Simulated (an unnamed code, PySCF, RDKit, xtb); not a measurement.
# Which structure has the formula C2H9AlN+?, part 3 of 3

Only the formula C2H9AlN+ is given (charge +1). Aim: find the structure of lowest free energy at 298.15 K, then its properties.

xtb, the unnamed code and PySCF; isolated molecules. Earlier steps stand in the parts before.

### Step 14. Density, orbitals and dipole (PBE0/def2-TZVPD)

The input, input.yaml:

```yaml
crystal:
  periodic: [false, false, false]
  atoms:
    - symbol: C
      position_ang: [-0.446399, 2.397533, -1.574849]
    - symbol: C
      position_ang: [0.161992, -0.524475, 0.514115]
    - symbol: Al
      position_ang: [0.000665, 1.300794, -0.062146]
    - symbol: N
      position_ang: [0.480040, 2.517071, 1.487867]
    - symbol: H
      position_ang: [-0.656734, 1.778884, -2.461528]
    - symbol: H
      position_ang: [-1.343502, 3.012028, -1.385370]
    - symbol: H
      position_ang: [0.367768, 3.092250, -1.842986]
    - symbol: H
      position_ang: [-0.536587, -0.758833, 1.335770]
    - symbol: H
      position_ang: [1.177266, -0.755367, 0.879536]
    - symbol: H
      position_ang: [-0.057161, -1.221140, -0.310180]
    - symbol: H
      position_ang: [-0.146253, 3.326420, 1.570896]
    - symbol: H
      position_ang: [0.472617, 2.044473, 2.398661]
    - symbol: H
      position_ang: [1.421066, 2.917811, 1.389452]
basis:
  gaussian:
    orbitals: def2-TZVPD
total_charge: 1
hamiltonian:
  xc: pbe0
output: {forces: true, orbitals: {seedname: orbitals}}
```

The run is started by

```bash
$ dft run input.yaml --threads 2 --pin off --max-ram 4350MiB --events-out events.jsonl --progress --plain --runs-dir runs
```

Log (excerpt; [...] marks lines left out):

```text
Warning: RAYON_NUM_THREADS=2 ignored (pool sized by the plan → 2); use --threads N
Functional definition: PBE0
  name "PBE0"
[...]
1280 factors; their error is unknown
[...]
mean field -10296.93499621 eV, -378.4053815974 hartree, gradient 2.3e-5 eV, S^2 0.000000; 0 other end points of the search recorded, 0 dependent functions left out
[...]
reference -10296.93503449 eV, -378.4053830042 hartree; 20, 20 occupied and 215, 215 virtual orbitals, 1280 factors
[...]
Atom 8 at     1.177266    -0.755367     0.879536 Å, force    -0.248761     0.069895    -0.087354 eV/Å
Atom 9 at    -0.057161    -1.221140    -0.310180 Å, force     0.055317     0.177854     0.208692 eV/Å
Atom 10 at    -0.146253     3.326420     1.570896 Å, force     0.140861    -0.214173    -0.037865 eV/Å
Atom 11 at     0.472617     2.044473     2.398661 Å, force    -0.009144     0.094358    -0.241071 eV/Å
Atom 12 at     1.421066     2.917811     1.389452 Å, force    -0.231032    -0.110800     0.008991 eV/Å
Dipole moment:     0.219982     0.552923     0.699370 e Å
```

Run time: 6.6 s. Hardware: 2 threads of Intel Xeon at 2.70GHz, shared host; peak memory 0.61 GiB.

### Step 15. Frequencies after a tight-binding relaxation (GFN2-xTB)

The input, start.xyz:

```xyz
13
c687a
C     -0.446399     2.397533    -1.574849
C      0.161992    -0.524475     0.514115
Al     0.000665     1.300794    -0.062146
N      0.480040     2.517071     1.487867
H     -0.656734     1.778884    -2.461528
H     -1.343502     3.012028    -1.385370
H      0.367768     3.092250    -1.842986
H     -0.536587    -0.758833     1.335770
H      1.177266    -0.755367     0.879536
H     -0.057161    -1.221140    -0.310180
H     -0.146253     3.326420     1.570896
H      0.472617     2.044473     2.398661
H      1.421066     2.917811     1.389452
```

The run is started by

```bash
$ xtb start.xyz --gfn 2 --ohess tight --chrg 1
```

Log (excerpt; [...] marks lines left out):

```text
[...]
         ::                     SUMMARY                     ::
         :::::::::::::::::::::::::::::::::::::::::::::::::::::
         :: total energy             -12.440620237465 Eh    ::
         :: gradient norm              0.000253719938 Eh/a0 ::
         :: HOMO-LUMO gap              4.063115309689 eV    ::
         ::.................................................::
         :: SCC energy               -12.613033768131 Eh    ::
         :: -> isotropic ES            0.109485481817 Eh    ::
         :: -> anisotropic ES         -0.016724268313 Eh    ::
         :: -> anisotropic XC         -0.005860968029 Eh    ::
         :: -> dispersion             -0.004318555565 Eh    ::
         :: repulsion energy           0.172413530666 Eh    ::
         :: add. restraining           0.000000000000 Eh    ::
         :: total charge               1.000000000000 e     ::
         :::::::::::::::::::::::::::::::::::::::::::::::::::::
[...]
          | TOTAL ENERGY              -12.440620237464 Eh   |
          | TOTAL ENTHALPY            -12.327082220824 Eh   |
          | TOTAL FREE ENERGY         -12.369363152412 Eh   |
          | GRADIENT NORM               0.000253690717 Eh/α |
[...]
```

### Step 16. Electronic excitations (TD-PBE0/def2-SVPD)

An in-house driver calls PySCF's response routines at TD-PBE0/def2-SVPD; it has no typed input.

Log:

```text
coarse grid: 10440 points
cycle   1  E = -378.0711636031  dE =  1.620e-01  |g| = 4.696e-01  |ddm| = 4.212e+00
cycle   2  E = -378.0623500969  dE =  8.814e-03  |g| = 5.010e-01  |ddm| = 1.172e+00
cycle   3  E = -378.1323972668  dE = -7.005e-02  |g| = 2.906e-02  |ddm| = 5.833e-01
cycle   4  E = -378.1325825269  dE = -1.853e-04  |g| = 1.264e-02  |ddm| = 6.210e-02
cycle   5  E = -378.1326146892  dE = -3.216e-05  |g| = 3.733e-03  |ddm| = 1.867e-02
cycle   6  E = -378.1326177376  dE = -3.048e-06  |g| = 4.962e-04  |ddm| = 5.567e-03
final grid: 93648 points
cycle   7  E = -378.1786481504  dE = -1.790e-05  |g| = 8.298e-03  |ddm| = 6.725e-02
cycle   8  E = -378.1786420738  dE =  6.077e-06  |g| = 9.835e-03  |ddm| = 1.849e-02
cycle   9  E = -378.1786647881  dE = -2.271e-05  |g| = 2.866e-04  |ddm| = 9.529e-03
cycle  10  E = -378.1786648043  dE = -1.625e-08  |g| = 1.331e-04  |ddm| = 4.661e-04
cycle  11  E = -378.1786648084  dE = -4.041e-09  |g| = 1.639e-05  |ddm| = 1.555e-04
cycle  12  E = -378.1786648084  dE = -8.959e-11  |g| = 2.576e-06  |ddm| = 4.631e-05
converged SCF energy = -378.1786648084

Static polarisability (au): isotropic 54.711, principal 45.925 54.504 63.705

Singlet excitations
state   eV       nm        f      main configurations
  1   5.7157    216.9   0.00000   H->L 1.00
  2   6.7217    184.5   0.08418   H->L+1 0.98
  3   7.2880    170.1   0.04605   H-1->L 0.98
  4   7.9536    155.9   0.16359   H->L+2 0.89
  5   7.9799    155.4   0.11005   H-1->L+1 0.93
  6   8.3586    148.3   0.00004   H-2->L 0.99
  7   8.6020    144.1   0.00982   H-5->L 0.91
  8   8.6602    143.2   0.16654   H-3->L 0.87

Triplet excitations (Tamm-Dancoff, eV): 5.3310 6.1570 6.5186
```

The roots found:

| excited state | energy (eV) | strength |
| --- | --- | --- |
| 1 | 5.716 | 0.0000 |
| 2 | 6.722 | 0.0842 |
| 3 | 7.288 | 0.0461 |
| 4 | 7.954 | 0.1636 |
| 5 | 7.980 | 0.1100 |
| 6 | 8.359 | 0.0000 |
| 7 | 8.602 | 0.0098 |
| 8 | 8.660 | 0.1665 |

### Step 17. NMR shieldings (GIAO PBE0/pcSseg-1)

An in-house driver calls PySCF's response routines at GIAO PBE0/pcSseg-1; it has no typed input.

Log:

```text
coarse grid: 10440 points
cycle   1  E = -378.2339648791  dE =  1.943e-01  |g| = 4.886e-01  |ddm| = 2.936e+00
cycle   2  E = -378.2234490985  dE =  1.052e-02  |g| = 5.299e-01  |ddm| = 8.770e-01
cycle   3  E = -378.2981609260  dE = -7.471e-02  |g| = 2.709e-02  |ddm| = 4.582e-01
cycle   4  E = -378.2983094903  dE = -1.486e-04  |g| = 1.325e-02  |ddm| = 2.849e-02
cycle   5  E = -378.2983415666  dE = -3.208e-05  |g| = 3.747e-03  |ddm| = 9.077e-03
cycle   6  E = -378.2983445169  dE = -2.950e-06  |g| = 6.009e-04  |ddm| = 3.054e-03
final grid: 93648 points
cycle   7  E = -378.3160974020  dE = -1.664e-05  |g| = 8.622e-03  |ddm| = 1.446e-02
cycle   8  E = -378.3160908309  dE =  6.571e-06  |g| = 1.032e-02  |ddm| = 1.193e-02
cycle   9  E = -378.3161146578  dE = -2.383e-05  |g| = 3.647e-04  |ddm| = 6.230e-03
cycle  10  E = -378.3161146798  dE = -2.196e-08  |g| = 1.449e-04  |ddm| = 3.282e-04
cycle  11  E = -378.3161146841  dE = -4.380e-09  |g| = 3.617e-05  |ddm| = 1.125e-04
cycle  12  E = -378.3161146844  dE = -2.561e-10  |g| = 2.969e-06  |ddm| = 3.511e-05
converged SCF energy = -378.3161146844

GIAO shielding tensors (ppm)
atom      isotropic    diamagn.    paramagn.     s11        s22        s33       span
  0 C      192.732     253.793     -61.061    182.598    194.851    200.746     18.149
  1 C      192.276     255.271     -62.995    182.097    194.147    200.584     18.487
  2 Al     288.242     798.977    -510.735     32.624    273.962    558.139    525.515
  3 N      229.777     318.570     -88.793    224.321    229.283    235.727     11.406
  4 H       30.337      29.736       0.600     25.572     27.297     38.142     12.570
  5 H       30.786      28.007       2.778     26.287     27.609     38.461     12.173
  6 H       30.790      27.757       3.033     26.229     27.764     38.377     12.148
  7 H       30.753      30.619       0.134     26.274     27.599     38.387     12.113
  8 H       30.754      30.567       0.187     26.247     27.689     38.326     12.079
  9 H       30.311      31.038      -0.727     25.536     27.273     38.124     12.589
 10 H       28.394      26.136       2.258     22.438     24.143     38.603     16.165
 11 H       28.298      28.935      -0.637     21.985     24.313     38.596     16.611
 12 H       28.584      26.993       1.591     23.249     23.736     38.769     15.520
```

Isotropic shieldings, averaged over atoms that the bond graph makes equivalent (absolute, not shifts):

| atoms | shielding (ppm) |
| --- | --- |
| C1, C2 | 192.5 |
| Al3 | 288.2 |
| N4 | 229.8 |
| H5, H6, H7, H8, H9, H10 | 30.62 |
| H11, H12, H13 | 28.43 |

### Step 18. One electron fewer at the same geometry (PBE0/def2-TZVPD)

Changes to input.yaml since step 14:

```diff
@@ -30,7 +30,5 @@
 basis:
-  gaussian:
-    orbitals: def2-TZVPD
-total_charge: 1
-hamiltonian:
-  xc: pbe0
-output: {forces: true, orbitals: {seedname: orbitals}}
+  gaussian: {orbitals: def2-TZVPD}
+hamiltonian: {xc: pbe0}
+total_charge: 2
+magnetization: {spin_polarized: true, initial_magnetization: 1}
```

The run is started by

```bash
$ dft run input.yaml --threads 2 --pin off --max-ram 4350MiB --events-out events.jsonl --progress --plain --runs-dir runs
```

Log (excerpt; [...] marks lines left out):

```text
Warning: RAYON_NUM_THREADS=2 ignored (pool sized by the plan → 2); use --threads N
[... 2 set-up lines as earlier in the session ...]
[...]
1280 factors; their error is unknown
[...]
mean field -10282.14373595 eV, -377.8618128087 hartree, gradient 1.3e-5 eV, S^2 0.765751; 0 other end points of the search recorded, 0 dependent functions left out
reference -10282.14377151 eV, -377.8618141156 hartree; 20, 19 occupied and 215, 216 virtual orbitals, 1280 factors
Total energy: -10282.14377151 eV, -377.8618141156 hartree
```

Run time: 8.1 s. Hardware: 2 threads of Intel Xeon at 2.70GHz, shared host; peak memory 0.72 GiB.

Difference from the parent: 14.79 eV.

### Step 19. One electron more at the same geometry (PBE0/def2-TZVPD)

The input, input.yaml:

```yaml
crystal:
  periodic: [false, false, false]
  atoms:
    - {symbol: C, position_ang: [-0.446399, 2.397533, -1.574849]}
    - {symbol: C, position_ang: [0.161992, -0.524475, 0.514115]}
    - {symbol: Al, position_ang: [0.000665, 1.300794, -0.062146]}
    - {symbol: "N", position_ang: [0.480040, 2.517071, 1.487867]}
    - {symbol: H, position_ang: [-0.656734, 1.778884, -2.461528]}
    - {symbol: H, position_ang: [-1.343502, 3.012028, -1.385370]}
    - {symbol: H, position_ang: [0.367768, 3.092250, -1.842986]}
    - {symbol: H, position_ang: [-0.536587, -0.758833, 1.335770]}
    - {symbol: H, position_ang: [1.177266, -0.755367, 0.879536]}
    - {symbol: H, position_ang: [-0.057161, -1.221140, -0.310180]}
    - {symbol: H, position_ang: [-0.146253, 3.326420, 1.570896]}
    - {symbol: H, position_ang: [0.472617, 2.044473, 2.398661]}
    - {symbol: H, position_ang: [1.421066, 2.917811, 1.389452]}
basis:
  gaussian:
    orbitals: def2-TZVPD
scf:
  lower_state_search: "off"
magnetization:
  spin_polarized: true
  initial_magnetization: 1
hamiltonian:
  xc: pbe0
```

The run is started by

```bash
$ dft run input.yaml --threads 2 --pin off --max-ram 4350MiB --events-out events.jsonl --progress --plain --runs-dir runs
```

Log (excerpt; [...] marks lines left out):

```text
Warning: RAYON_NUM_THREADS=2 ignored (pool sized by the plan → 2); use --threads N
[... 2 set-up lines as earlier in the session ...]
[...]
1280 factors; their error is unknown
[...]
mean field -10300.82667293 eV, -378.5483980792 hartree, gradient 1.7e-6 eV, S^2 0.751392; 0 other end points of the search recorded, 0 dependent functions left out
reference -10300.82673703 eV, -378.5484004346 hartree; 21, 20 occupied and 214, 215 virtual orbitals, 1280 factors
Total energy: -10300.82673703 eV, -378.5484004346 hartree
Checks for a lower state left out: stability, starts, cluster_reference, orbital_swaps, neighbouring_geometries, increment
```

Run time: 10 s. Hardware: 2 threads of Intel Xeon at 2.70GHz, shared host; peak memory 0.71 GiB.

Parent less the species with the added electron: 3.89 eV.

### Step 20. The triplet at the same geometry (PBE0/def2-TZVPD)

Changes to input.yaml since step 19:

```diff
@@ -6,3 +6,3 @@
     - {symbol: Al, position_ang: [0.000665, 1.300794, -0.062146]}
-    - {symbol: "N", position_ang: [0.480040, 2.517071, 1.487867]}
+    - {symbol: N, position_ang: [0.480040, 2.517071, 1.487867]}
     - {symbol: H, position_ang: [-0.656734, 1.778884, -2.461528]}
@@ -19,8 +19,7 @@
     orbitals: def2-TZVPD
-scf:
-  lower_state_search: "off"
+total_charge: 1
+hamiltonian:
+  xc: pbe0
 magnetization:
   spin_polarized: true
-  initial_magnetization: 1
-hamiltonian:
-  xc: pbe0
+  initial_magnetization: 2
```

The run is started by

```bash
$ dft run input.yaml --threads 2 --pin off --max-ram 4350MiB --events-out events.jsonl --progress --plain --runs-dir runs
```

Log (excerpt; [...] marks lines left out):

```text
Warning: RAYON_NUM_THREADS=2 ignored (pool sized by the plan → 2); use --threads N
[... 2 set-up lines as earlier in the session ...]
[...]
1280 factors; their error is unknown
[...]
mean field -10291.64303314 eV, -378.2109055416 hartree, gradient 3.1e-5 eV, S^2 2.006850; 4 other end points of the search recorded, 0 dependent functions left out
reference -10291.64307261 eV, -378.2109069921 hartree; 21, 19 occupied and 214, 216 virtual orbitals, 1280 factors
Total energy: -10291.64307261 eV, -378.2109069921 hartree
```

It took 14 s on 2 threads of Intel Xeon at 2.70GHz, shared host; peak memory 0.72 GiB.

It lies 5.29 eV above the singlet.

### Step 21. Summary of results

What follows sums up all 3 parts.

```
                                                       quantity                                                                     value
                                         lowest structure found                                       [CH3][Al]([CH3])[NH3+], singlet, C1
                                                  next finalist                     C[CH2][AlH][NH3+], singlet, 19.9 kcal/mol higher in G
                      share at equilibrium, among the finalists                                                                   100.0 %
                                                         funnel  21 starts, 18 minima at GFN2-xTB, 18 screening runs, 5 relaxed, 3 ranked
harmonic wavenumbers, lowest and highest (PBE0-D3(BJ)/def2-SVP)                                                          18 and 3557 cm⁻¹
                            rotational constants, same geometry                                              0.1846, 0.1461, 0.08528 cm⁻¹
                                  HOMO energy (PBE0/def2-TZVPD)                                                                 -12.69 eV
                                  LUMO energy (PBE0/def2-TZVPD)                                                                  -5.42 eV
                                HOMO–LUMO gap (PBE0/def2-TZVPD)                                                                   7.28 eV
                          lowest excitation (TD-PBE0/def2-SVPD)                                                       5.72 eV (f = 0.000)
                   strongest of the states computed, same level                                                       8.66 eV (f = 0.167)
            lowest triplet excitation, same level, Tamm-Dancoff                                                                   5.33 eV
                                     vertical ionisation energy                                                                  14.79 eV
                 vertical recombination energy (electron added)                                                                   3.89 eV
                                  vertical triplet less singlet                                                                  +5.29 eV
```

What this shows: `[CH3][Al]([CH3])[NH3+]` comes out lowest. Among the finalists first place is clear (19.9 kcal/mol); structures outside the list aren't covered. HF/STO-3G, r2SCAN-D4/def2-SVP, PBE0-D3(BJ)/def2-SVP, HF/def2-SVP and MP2/def2-SVP already put its bonding pattern lowest among the structures in one piece; GFN2-xTB favours the singlet CC[NH2+][AlH2] (c946c, not a finalist). 3 minima inside the window were never screened. The search is not exhaustive (a finite list of starts, one conformer a finalist), so a lower isomer can't be ruled out. Patterns outside the rules of the enumeration were met only by chance.
